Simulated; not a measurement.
# Zn3CdF4: from a guess to a relaxed structure, part 2 of 3

Aim: relax a trial structure of Zn3CdF4 and see where it ends.

DFT PBE, scalar-relativistic, plane waves, PAW. The steps go on from the part before.

## Step 4: A loose first relaxation

Input file input.yaml:

```yaml
crystal:
  lattice:
    - [4.54072774, 0.0, 0.0]
    - [0.0, 4.54072774, 0.0]
    - [0.0, 0.0, 4.54072774]
  atoms:
    - { symbol: Zn, position: [0.5, 0.5, 0.0] }
    - { symbol: Zn, position: [0.5, 0.0, 0.5] }
    - { symbol: Zn, position: [0.0, 0.5, 0.5] }
    - { symbol: Cd, position: [0.0, 0.0, 0.0] }
    - { symbol: F, position: [0.5, 0.5, 0.5] }
    - { symbol: F, position: [0.0, 0.0, 0.5] }
    - { symbol: F, position: [0.0, 0.5, 0.0] }
    - { symbol: F, position: [0.5, 0.0, 0.0] }
basis:
  ecutwfc: 420
kpoints:
  mp_grid: { grid: [4, 4, 4] }
hamiltonian:
  xc: pbe
scf:
  occupations: { method: gaussian, width: 0.1 }
  lower_state_search: "off"
output:
  forces: true
  stress: true
  eigenvalues: true
relax:
  adjacent_minimum: "off"
  f_tol: 0.04
  max_steps: 70
  cell: { stress_tol: 0.4 }
```

Started as:

```
$ dft run input.yaml --threads 1 --pin off --max-ram 2048MiB --backend cpu --events-out ev --progress --plain --runs-dir out
```

The log of the run:

```text
Warning: RAYON_NUM_THREADS=1 ignored (pool sized by the plan → 1); use --threads N
Engine: dft, aarch64-unknown-linux-gnu
Pseudopotentials: kind: paw
Pseudopotential: Zn, paw, valence charge 12, recommended cutoff 420 eV (normal), Zn.paw
Pseudopotential: Cd, paw, valence charge 20, recommended cutoff 420 eV (normal), Cd.paw
Pseudopotential: F, paw, valence charge 7, recommended cutoff 420 eV (normal), F.paw
Functional definition: PBE
  parameter kappa = 0.804
  parameter beta = 0.06672455060314922
  exchange = pbe_x(kappa = kappa, mu = beta*pi^2/3)
  correlation = pbe_c(beta = beta)
Crystal: 8 atoms, lattice volume = 93.622 Å³
Basis set: ecut = 420 eV, 1839 PW (Γ), exchange–correlation on 64×64×64 points (8 copies of the dense FFT grid, shifted against one another)
Bands: 51, of which v1, the nominal top of the filled ones, is band 42 counted from 1 (41 counted from 0)
Symmetry: 48 space group operations
Space group: Pm-3m (ITA 221), of the structure as read, at distance tolerance 4.5e-5 Å
k-points: 10 of 64
Non-local potential: Zn, projectors of the file, l = 0: 2, l = 1: 2, l = 2: 3, l = 3: 1
Non-local potential: Cd, projectors of the file, l = 0: 3, l = 1: 2, l = 2: 2, l = 3: 1
Non-local potential: F, projectors of the file, l = 0: 2, l = 1: 2, l = 2: 1
PAW form: soft (Blöchl's): semilocal exchange-correlation on the pseudo side does not see the compensation charge
PAW one-centre angular grid: Zn, 590 points (default); XC on 64 Gauss nodes
PAW one-centre angular grid: Cd, 590 points (default); XC on 64 Gauss nodes
PAW one-centre angular grid: F, 110 points (default); XC on 64 Gauss nodes
Initial density: superposition of atomic densities (neutral atoms: chi_scale 0, normalization atom), corrected by the library's trained network
Initial wavefunctions: pseudopotential atomic-orbital guess
Functional: x = pbe(κ = 0.804, μ = 0.2195149727645171), c = pbe(β = 0.06672455060314922)
SCF iter   1: F=—  HF=-21440.637352 eV  |F-HF|=—  |Δ(HF+E_count)|=         —  Δρ=9.10e-3  dr2=8.48e-2  ethr=1.77e-3  ⟨swp⟩=6.0  Hψ=1796  notcnv=0  defer=2
preconditioner: auto → Resta (q_TF=auto, 2.679 Å⁻¹)  ε∞=6.7  [insulator: Δε(μ)=0.178 eV  Ē_g=14.001 eV  σ=0.100 eV  W_gap=0.79  n_scr=26 (ndim 8)  ℏωp=33.5 eV  f_vac=0.000  D(μ)=2.55/eV (n_scr^D=18)  ε∞_Penn≈6.7]
SCF iter   2: F=—  HF=-21440.624032 eV  |F-HF|=—  |Δ(HF+E_count)|=   1.33e-2  Δρ=3.75e-3  dr2=2.30e-2  ethr=1.01e-4  ⟨swp⟩=1.9  Hψ=689  notcnv=0  defer=5
SCF iter   3: F=—  HF=-21440.618625 eV  |F-HF|=—  |Δ(HF+E_count)|=   5.41e-3  Δρ=1.36e-3  dr2=3.07e-3  ethr=2.73e-5  ⟨swp⟩=2.3  Hψ=627  notcnv=0  defer=5
SCF iter   4: F=—  HF=-21440.617993 eV  |F-HF|=—  |Δ(HF+E_count)|=   6.32e-4  Δρ=9.51e-4  dr2=5.38e-4  ethr=3.65e-6  ⟨swp⟩=2.0  Hψ=763  notcnv=0  defer=5
SCF iter   5: F=—  HF=-21440.617585 eV  |F-HF|=—  |Δ(HF+E_count)|=   4.08e-4  Δρ=2.54e-4  dr2=2.79e-5  ethr=6.41e-7  ⟨swp⟩=2.0  Hψ=776  notcnv=0  defer=6
SCF iter   6: F=—  HF=-21440.617787 eV  |F-HF|=—  |Δ(HF+E_count)|=   2.02e-4  Δρ=5.36e-5  dr2=2.88e-6  ethr=3.33e-8  ⟨swp⟩=2.0  Hψ=866  notcnv=0  defer=6
SCF iter   7: F=—  HF=-21440.617786 eV  |F-HF|=—  |Δ(HF+E_count)|=   5.14e-7  Δρ=1.38e-5  dr2=1.53e-7  ethr=3.43e-9  ⟨swp⟩=2.0  Hψ=827  notcnv=0  defer=6
SCF iter   8: F=-21440.617786 eV  HF=-21440.617786 eV  |F-HF|=1.46e-9  |Δ(HF+E_count)|=   1.90e-8  Δρ=4.40e-6  dr2=1.51e-8  ethr=1.19e-10  ⟨swp⟩=8.8  Hψ=2266  notcnv=0
SCF 1 converged in 8 iterations: F = -21440.617786 eV  dr2 = 1.51e-8
relax step   1: F+E_penalty+E_count = -21440.61778624 eV  Δ(F+E_penalty+E_count) = +0.000e0 eV  max|allowed force component| = 4.610e-29 eV/Å  Δτ_max = 0.0000 Å  P = +28.508 GPa  Ω = 93.622 Å³  (8 SCF iters, dr2 threshold 1.00e-7 eV, accepted)
Crystal: 8 atoms, lattice volume = 107.992 Å³
Basis set: ecut = 420 eV, 2103 PW (Γ), exchange–correlation on 64×64×64 points (8 copies of the dense FFT grid, shifted against one another)
Initial density: handed on by an earlier stage of this run
Initial wavefunctions: those handed on with the density
iter 1 solved again at ethr=5.86e-4 eV; its pass at ethr=3.10e-3 eV (dr2=4.92e-1 eV) is discarded
SCF iter   1: F=—  HF=-21442.280249 eV  |F-HF|=—  |Δ(HF+E_count)|=         —  Δρ=1.85e-2  dr2=4.90e-1  ethr=5.86e-4  ⟨swp⟩=1.7  Hψ=2684  notcnv=0
preconditioner: auto → Kerker (q_TF=auto, 2.616 Å⁻¹)  [metal: Δε(μ)=0.023 eV  Ē_g=12.963 eV  σ=0.100 eV  W_gap=0.13  n_scr=26 (ndim 8)  ℏωp=31.2 eV  f_vac=0.000  D(μ)=5.63/eV (n_scr^D=56)]
SCF iter   2: F=—  HF=-21442.161185 eV  |F-HF|=—  |Δ(HF+E_count)|=   1.19e-1  Δρ=8.91e-3  dr2=1.23e-1  ethr=5.83e-4  ⟨swp⟩=2.0  Hψ=818  notcnv=0
SCF iter   3: F=—  HF=-21442.122656 eV  |F-HF|=—  |Δ(HF+E_count)|=   3.85e-2  Δρ=5.37e-3  dr2=3.97e-2  ethr=1.46e-4  ⟨swp⟩=2.0  Hψ=849  notcnv=0
SCF iter   4: F=—  HF=-21442.107614 eV  |F-HF|=—  |Δ(HF+E_count)|=   1.50e-2  Δρ=2.36e-3  dr2=3.37e-3  ethr=4.73e-5  ⟨swp⟩=2.0  Hψ=786  notcnv=0
SCF iter   5: F=—  HF=-21442.107707 eV  |F-HF|=—  |Δ(HF+E_count)|=   9.30e-5  Δρ=6.27e-4  dr2=2.42e-4  ethr=4.02e-6  ⟨swp⟩=2.6  Hψ=983  notcnv=0  defer=1
SCF iter   6: F=—  HF=-21442.108852 eV  |F-HF|=—  |Δ(HF+E_count)|=   1.14e-3  Δρ=1.29e-4  dr2=1.24e-5  ethr=2.88e-7  ⟨swp⟩=2.0  Hψ=774  notcnv=0  defer=1
SCF iter   7: F=—  HF=-21442.108856 eV  |F-HF|=—  |Δ(HF+E_count)|=   4.14e-6  Δρ=4.09e-5  dr2=2.14e-6  ethr=1.48e-8  ⟨swp⟩=2.0  Hψ=858  notcnv=0  defer=1
SCF iter   8: F=-21442.108856 eV  HF=-21442.108857 eV  |F-HF|=3.15e-7  |Δ(HF+E_count)|=   6.10e-7  Δρ=1.19e-5  dr2=4.31e-7  ethr=9.52e-10  ⟨swp⟩=8.9  Hψ=2529  notcnv=0
SCF 2 converged in 8 iterations: F = -21442.108856 eV  dr2 = 4.31e-7
relax step   2: F+E_penalty+E_count = -21442.10885631 eV  Δ(F+E_penalty+E_count) = -1.491e0 eV  max|allowed force component| = 1.043e-28 eV/Å  Δτ_max = 0.0000 Å  P = +7.772 GPa  Ω = 107.992 Å³  energy of the carried Pulay correction = -4.589e-2 eV  (8 SCF iters, dr2 threshold 8.00e-7 eV, accepted)
Crystal: 8 atoms, lattice volume = 114.571 Å³
Basis set: ecut = 420 eV, 2205 PW (Γ), exchange–correlation on 64×64×64 points (8 copies of the dense FFT grid, shifted against one another)
iter 1 solved again at ethr=1.20e-4 eV; its pass at ethr=3.10e-3 eV (dr2=1.01e-1 eV) is discarded
SCF iter   1: F=—  HF=-21442.302299 eV  |F-HF|=—  |Δ(HF+E_count)|=         —  Δρ=7.95e-3  dr2=9.51e-2  ethr=1.20e-4  ⟨swp⟩=2.0  Hψ=2617  notcnv=0
preconditioner: auto → Kerker (q_TF=auto, 2.591 Å⁻¹)  [metal: Δε(μ)=0.048 eV  Ē_g=12.703 eV  σ=0.100 eV  W_gap=0.26  n_scr=32 (ndim 8)  ℏωp=30.2 eV  f_vac=0.000  D(μ)=6.14/eV (n_scr^D=56)]
SCF iter   2: F=—  HF=-21442.280001 eV  |F-HF|=—  |Δ(HF+E_count)|=   2.23e-2  Δρ=3.81e-3  dr2=2.45e-2  ethr=1.13e-4  ⟨swp⟩=2.6  Hψ=834  notcnv=0
SCF iter   3: F=—  HF=-21442.272585 eV  |F-HF|=—  |Δ(HF+E_count)|=   7.42e-3  Δρ=2.04e-3  dr2=6.56e-3  ethr=2.91e-5  ⟨swp⟩=2.2  Hψ=806  notcnv=0
SCF iter   4: F=—  HF=-21442.270229 eV  |F-HF|=—  |Δ(HF+E_count)|=   2.36e-3  Δρ=9.49e-4  dr2=5.93e-4  ethr=7.80e-6  ⟨swp⟩=2.0  Hψ=842  notcnv=0
SCF iter   5: F=—  HF=-21442.271829 eV  |F-HF|=—  |Δ(HF+E_count)|=   1.60e-3  Δρ=2.28e-4  dr2=3.49e-5  ethr=7.06e-7  ⟨swp⟩=2.1  Hψ=836  notcnv=0
SCF iter   6: F=—  HF=-21442.271842 eV  |F-HF|=—  |Δ(HF+E_count)|=   1.29e-5  Δρ=4.55e-5  dr2=2.00e-6  ethr=4.15e-8  ⟨swp⟩=2.3  Hψ=906  notcnv=0
SCF iter   7: F=-21442.271843 eV  HF=-21442.271843 eV  |F-HF|=1.78e-7  |Δ(HF+E_count)|=   7.49e-7  Δρ=1.39e-5  dr2=3.85e-7  ethr=9.52e-10  ⟨swp⟩=8.4  Hψ=2391  notcnv=0
SCF 3 converged in 7 iterations: F = -21442.271843 eV  dr2 = 3.85e-7
relax step   3: F+E_penalty+E_count = -21442.27184291 eV  Δ(F+E_penalty+E_count) = -1.630e-1 eV  max|allowed force component| = 1.065e-29 eV/Å  Δτ_max = 0.0000 Å  P = +1.290 GPa  Ω = 114.571 Å³  energy of the carried Pulay correction = -6.479e-2 eV  (7 SCF iters, dr2 threshold 8.00e-7 eV, accepted)
[... 11 lines left out ...]
relax step   4: F+E_penalty+E_count = -21442.27378337 eV  Δ(F+E_penalty+E_count) = -1.940e-3 eV  max|allowed force component| = 1.624e-29 eV/Å  Δτ_max = 0.0000 Å  P = +0.045 GPa  Ω = 115.976 Å³  energy of the carried Pulay correction = -6.868e-2 eV  (6 SCF iters, dr2 threshold 8.00e-7 eV, accepted)
[... 13 lines left out ...]
relax step   5: F+E_penalty+E_count = -21442.52500644 eV  Δ(F+E_penalty+E_count) = -2.512e-1 eV  max|allowed force component| = 8.587e-30 eV/Å  Δτ_max = 0.0000 Å  P = +3.280 GPa  Ω = 115.976 Å³  stress off target by 3.28e0 GPa  SCF on the basis re-selected at this cell (its energy is not comparable with the rows above)  (8 SCF iters)
[... 13 lines left out ...]
relax step   6: F+E_penalty+E_count = -21442.56282581 eV  Δ(F+E_penalty+E_count) = -3.782e-2 eV  max|allowed force component| = 1.553e-29 eV/Å  Δτ_max = 0.0000 Å  P = +1.031 GPa  Ω = 119.768 Å³  energy of the carried Pulay correction = -1.247e-2 eV  (7 SCF iters, dr2 threshold 8.00e-7 eV, accepted)
[... 11 lines left out ...]
relax step   7: F+E_penalty+E_count = -21442.56062272 eV  Δ(F+E_penalty+E_count) = +2.203e-3 eV  max|allowed force component| = 6.409e-30 eV/Å  Δτ_max = 0.0000 Å  P = -0.062 GPa  Ω = 121.863 Å³  energy of the carried Pulay correction = -2.090e-2 eV  (6 SCF iters, dr2 threshold 8.00e-7 eV, accepted)
iter 1 solved again at ethr=2.48e-7 eV; its pass at ethr=3.10e-3 eV (dr2=2.08e-4 eV) is discarded
SCF iter   1: F=—  HF=-21442.580650 eV  |F-HF|=—  |Δ(HF+E_count)|=         —  Δρ=6.61e-4  dr2=5.92e-5  ethr=2.48e-7  ⟨swp⟩=3.0  Hψ=2962  notcnv=0
preconditioner: auto → Kerker (q_TF=auto, 2.564 Å⁻¹)  [metal: Δε(μ)=0.078 eV  Ē_g=12.440 eV  σ=0.100 eV  W_gap=0.37  n_scr=32 (ndim 8)  ℏωp=29.3 eV  f_vac=0.000  D(μ)=5.30/eV (n_scr^D=32)]
SCF iter   2: F=—  HF=-21442.582215 eV  |F-HF|=—  |Δ(HF+E_count)|=   1.56e-3  Δρ=3.21e-4  dr2=1.56e-5  ethr=7.05e-8  ⟨swp⟩=2.0  Hψ=888  notcnv=0
SCF iter   3: F=—  HF=-21442.582785 eV  |F-HF|=—  |Δ(HF+E_count)|=   5.70e-4  Δρ=8.24e-5  dr2=1.39e-6  ethr=1.86e-8  ⟨swp⟩=2.0  Hψ=799  notcnv=0
SCF iter   4: F=—  HF=-21442.582823 eV  |F-HF|=—  |Δ(HF+E_count)|=   3.78e-5  Δρ=2.93e-5  dr2=5.81e-7  ethr=1.66e-9  ⟨swp⟩=2.0  Hψ=799  notcnv=0
SCF iter   5: F=—  HF=-21442.582824 eV  |F-HF|=—  |Δ(HF+E_count)|=   1.27e-6  Δρ=5.87e-6  dr2=4.30e-8  ethr=6.92e-10  ⟨swp⟩=2.0  Hψ=745  notcnv=0
SCF iter   6: F=-21442.582824 eV  HF=-21442.582824 eV  |F-HF|=2.16e-9  |Δ(HF+E_count)|=   1.09e-8  Δρ=1.41e-6  dr2=3.50e-9  ethr=6.10e-12  ⟨swp⟩=3.3  Hψ=2063  notcnv=0
SCF 8 converged in 6 iterations: F = -21442.582824 eV  dr2 = 3.50e-9
relax step   8: F+E_penalty+E_count = -21442.58282408 eV  Δ(F+E_penalty+E_count) = -2.220e-2 eV  max|allowed force component| = 9.951e-30 eV/Å  Δτ_max = 0.0000 Å  P = +0.010 GPa  Ω = 121.863 Å³  stress off target by 9.87e-3 GPa  SCF on the basis re-selected at this cell (its energy is not comparable with the rows above)  (6 SCF iters)
basis re-selected at this cell: Δ(F+E_penalty+E_count) = -2.220e-2 eV, ΔP = +0.072 GPa vs the last step (what re-selecting the basis moved, of the pressure what is left beyond the Pulay correction that the steps carried, after the strain that the cell walked since its last selection, with what the two solves' SCF thresholds leave and, on support functions, any second-order correction that the steps lacked; it is no measure of the basis error at this ecutwfc). This SCF's stress stands 9.87e-3 GPa from its target on what of the cell is left free (relax.cell.stress_tol is 4.00e-1 GPa) and its largest allowed force component is 9.95e-30 eV/Å (relax.f_tol is 4.00e-2 eV/Å): within both
SCF converged after 6 iterations
Free energy (F): -21442.582824 eV
Harris-Foulkes:  -21442.582824 eV  (|F-HF|=2.16e-9)
Internal energy: -21442.556345 eV  (E = F + TS)
E sigma→0 (E₀):  -21442.569584 eV
Entropy (-TS):   -0.026479 eV (-3.310 meV/atom)
Fermi energy:    8.108587 eV
--- Per-component energies (eV) ---
  E_band       = -565.952303
  E_kinetic    = 1715.843550
  E_local      = -10601.883766  (includes V_loc(G=0)·N_el)
  E_nonlocal   = 2179.714803
  E_hartree    = 4464.668674
  E_xc         = -899.306923
  E_vxc        = -775.267725  (∫ρ·V_xc dr)
  E_paw        = -10378.678575  (= ΣΔE_a)
  E_vpaw       = -2013.707110  (= ΣTr[D̂ρ^β])
  E_aug_tail   = 0.007284  (compensation charges beyond the density's cutoff)
  E_ewald      = -7922.921391
  E_smearing   = -0.026479  (= −TS)
  E_closure    = -0.000000  (closes the sum)
  Σ components = -21442.582824   (vs F -21442.582824, Δ=0.00e0)
--- Forces (eV/Å), atoms counted from 1 ---
  atom   1  Zn     0.00000000     0.00000000    -0.00000000
  atom   2  Zn    -0.00000000     0.00000000    -0.00000000
  atom   3  Zn    -0.00000000     0.00000000    -0.00000000
  atom   4  Cd    -0.00000000     0.00000000    -0.00000000
  atom   5  F     -0.00000000    -0.00000000     0.00000000
  atom   6  F     -0.00000000    -0.00000000     0.00000000
  atom   7  F      0.00000000     0.00000000    -0.00000000
  atom   8  F      0.00000000    -0.00000000     0.00000000
  max |Σ_I F_I| component: 9.24e-30 eV/Å
--- Stress (GPa, compression-positive) ---
        0.009869      -0.000000       0.000000
       -0.000000       0.009869      -0.000000
        0.000000      -0.000000       0.009869
  P = ⅓ Tr σ = 0.0099 GPa (0.099 kbar)
--- Band table (eV; the first three rows and the last of 10) ---
  k-point 0: bands = ["-95.1330", "-56.2160", "-56.2160", "-56.2160", "-16.4774", "-16.3342", "-16.3342", "-15.8703", "-1.0869", "-1.0869", "-1.0869", "-0.9166", "-0.9166", "0.8571", "0.8571", "0.8571", "0.9790", "0.9790", "0.9790", "1.0083", "1.0083", "1.0083", "1.0211", "1.0211", "1.0520", "1.0762", "1.0762", "1.0835", "1.1252", "1.1252", "1.1252", "1.9420", "1.9420", "1.9420", "2.0068", "2.0068", "2.0068", "2.5737", "2.5737", "2.5737", "3.5317", "7.6407", "7.6407", "8.2679", "11.5984", "11.5984", "11.5984", "15.6499", "15.6499", "15.6499", "15.7864"]
  k-point 1: bands = ["-95.1330", "-56.2160", "-56.2160", "-56.2160", "-16.4527", "-16.3444", "-16.3315", "-15.8709", "-1.2007", "-1.1212", "-1.1212", "-1.0853", "-0.9154", "0.5915", "0.7616", "0.7663", "0.7663", "0.8288", "0.8614", "0.8931", "0.8931", "1.0027", "1.0101", "1.0101", "1.0345", "1.0605", "1.0722", "1.1252", "1.3509", "1.3509", "1.4315", "1.9137", "1.9137", "1.9497", "2.0855", "2.0855", "2.1705", "2.3602", "2.5558", "2.5558", "4.6739", "7.4709", "8.1107", "8.5963", "11.7831", "11.7831", "12.2342", "13.7399", "13.7399", "14.7772", "15.1839"]
  k-point 2: bands = ["-95.1330", "-56.2160", "-56.2160", "-56.2160", "-16.4175", "-16.3651", "-16.3288", "-15.8714", "-1.4392", "-1.1541", "-1.1541", "-1.0837", "-0.9141", "0.3946", "0.5378", "0.6123", "0.7041", "0.7041", "0.8662", "0.8944", "0.8944", "0.9451", "0.9451", "0.9967", "1.0472", "1.0590", "1.0609", "1.1252", "1.6220", "1.6220", "1.6741", "1.7755", "1.7755", "1.7757", "2.1927", "2.1927", "2.3118", "2.4573", "2.5252", "2.5252", "6.2464", "6.4091", "8.6771", "9.1633", "12.3910", "12.3910", "12.4766", "12.4766", "13.8892", "14.0780", "14.3352"]
  k-point 9: bands = ["-95.1330", "-56.2160", "-56.2160", "-56.2160", "-16.3491", "-16.3491", "-16.3491", "-15.8639", "-1.5705", "-1.5705", "-1.3314", "-1.3314", "-1.3314", "-0.2298", "0.3390", "0.3390", "0.3390", "0.4489", "0.4489", "0.4489", "0.6278", "0.6278", "0.6278", "1.0153", "1.0153", "1.0795", "1.0795", "1.0795", "1.4482", "1.4836", "1.4836", "1.4836", "3.0092", "3.0092", "3.0092", "3.0672", "3.0672", "3.2505", "3.2505", "3.2505", "9.0944", "9.0944", "9.0944", "9.1617", "9.1617", "9.1617", "9.2835", "9.6519", "15.7313", "15.7313", "15.7313"]
--- Relaxed structure (6 steps of the walk, 6 accepted, 2 SCFs on fresh bases) ---
  F+E_penalty+E_count = -21442.58282408 eV   max|allowed force component| = 9.951e-30 eV/Å   (the final SCF, on the basis selected at the relaxed cell)
  cell:  # Å, volume = 121.8629 Å³
    - [4.9578170126577294, 3.852862977287174e-33, 2.3753135980775907e-33]
    - [4.141752468945259e-33, 4.9578170126577294, 0.0]
    - [4.943220190593905e-33, 0.0, 4.9578170126577294]
  atoms:
    - { symbol: Zn, position: [0.5, 0.5, 4.618537419039314e-47] }
    - { symbol: Zn, position: [0.5, 2.65091034764476e-36, 0.5] }
    - { symbol: Zn, position: [-1.0603641391228458e-35, 0.5, 0.5] }
    - { symbol: Cd, position: [-1.0603641391264627e-35, 8.836367826156703e-37, -1.4867764983118928e-47] }
    - { symbol: F, position: [0.5, 0.5, 0.5] }
    - { symbol: F, position: [1.4138188521264727e-35, -2.650910347604103e-36, 0.5] }
    - { symbol: F, position: [-2.186962996385838e-46, 0.5, -3.4155676312570503e-47] }
    - { symbol: F, position: [0.5, -8.836367825328012e-37, 4.943545607786525e-47] }
```

Run time: 27 s. Hardware: 1 thread of Arm Neoverse V2, shared host; peak memory 0.41 GiB.

Step by step:

```
step  E - E(step 1) (eV/cell)  largest force component (eV/Å)  pressure (GPa)  volume (Å³)
   1                   0.0000                          0.0000           28.51        93.62
   2                  -1.4911                          0.0000            7.77       107.99
   3                  -1.6541                          0.0000            1.29       114.57
   4                  -1.6560                          0.0000            0.05       115.98
   5                  -1.9072                          0.0000            3.28       115.98
   6                  -1.9450                          0.0000            1.03       119.77
   7                  -1.9428                          0.0000           -0.06       121.86
   8                  -1.9650                          0.0000            0.01       121.86
```

Step 1 is the start. Steps 5, 8 each repeat the geometry before them on a plane-wave basis chosen anew, so the energy can jump there without any move. The walk judges its steps with a correction for the finite basis (Pulay term) that this column leaves out, so accepted steps can climb here and lower ones be refused.

|  | before | after | change |
| --- | --- | --- | --- |
| a (Å) | 4.541 | 4.958 | +9.2 % |
| b (Å) | 4.541 | 4.958 | +9.2 % |
| c (Å) | 4.541 | 4.958 | +9.2 % |
| volume (Å³/atom) | 11.70 | 15.23 | +30.2 % |
| shortest distance (Å) | 2.270 | 2.479 | +9.2 % |
| space group (0.01 Å) | Pm-3m | Pm-3m | same |


Forces and stress were held to the start's 48 operations: a distortion of lower symmetry was not tested.

## Step 5: Spin check on a coarse mesh

Input file input.yaml:

```yaml
crystal:
  lattice:
    - [4.9578170127, 0.0, 0.0]
    - [0.0, 4.9578170127, 0.0]
    - [0.0, 0.0, 4.9578170127]
  atoms:
    - { symbol: Zn, position: [0.5, 0.5, 0.0] }
    - { symbol: Zn, position: [0.5, 0.0, 0.5] }
    - { symbol: Zn, position: [0.0, 0.5, 0.5] }
    - { symbol: Cd, position: [0.0, 0.0, 0.0] }
    - { symbol: F, position: [0.5, 0.5, 0.5], spin: 1.0 }
    - { symbol: F, position: [0.0, 0.0, 0.5], spin: 1.0 }
    - { symbol: F, position: [0.0, 0.5, 0.0], spin: 1.0 }
    - { symbol: F, position: [0.5, 0.0, 0.0], spin: 1.0 }
basis:
  ecutwfc: 420
kpoints:
  mp_grid: { grid: [4, 4, 4] }
hamiltonian:
  xc: pbe
scf:
  occupations: { method: gaussian, width: 0.1 }
  lower_state_search: "off"
output:
  forces: true
  stress: true
  eigenvalues: true
  populations: true
magnetization:
  spin_polarized: true
```

Started as:

```
$ dft run input.yaml --threads 1 --pin off --max-ram 2048MiB --backend cpu --events-out ev --progress --plain --runs-dir out
```

The log of the run, cut to the lines that bear on the results:

```text
[...]
SCF converged after 19 iterations
Magnetization: -0.0000 μB (42.0000 up, 42.0000 down)
Absolute magnetization: 0.0000 μB (∫|ρ↑−ρ↓|, with the PAW one-centre terms)
Spin contamination: 0.0000 ħ² per cell (⟨S²⟩ above its minimum at these occupations)
[...]
Free energy (F): -21442.582824 eV
[...]
E sigma→0 (E₀):  -21442.569584 eV
Entropy (-TS):   -0.026479 eV (-3.310 meV/atom)
Fermi energy:    8.108587 eV
[...]
  P = ⅓ Tr σ = 0.0099 GPa (0.099 kbar)
--- Band table (eV; the first three rows and the last of 20) ---
[...]
--- Löwdin populations: 8 sites ---
  site symbol       q [e]    m [muB]
     0     Zn     11.2431    -0.0000
     1     Zn     11.2431    -0.0000
     2     Zn     11.2431    -0.0000
     3     Cd     18.9309     0.0000
     4      F      7.7146    -0.0000
     5      F      7.7084    -0.0000
     6      F      7.7084    -0.0000
     7      F      7.7084    -0.0000
  spilling = 0.005952 (of n_electrons = 84.000000)
```

It took 16 s on 1 thread of Arm Neoverse V2, shared host; peak memory 0.44 GiB.

Per atom:

```tsv
atom	Löwdin electrons
Zn1	11.24
Zn2	11.24
Zn3	11.24
Cd4	18.93
F5	7.71
F6	7.71
F7	7.71
F8	7.71
```

The Löwdin counts miss 0.50 of the 84 electrons, which the atomic orbitals do not span, so they are no charges.

The same cell is solved with trial moments on F. The largest site moment that stays is 0.00 μB and the cell's total 0.00 μB. The workflow keeps spin only above 0.25 μB on a site, so the next run goes without spin.

(Part 2 of 3 ends here.)
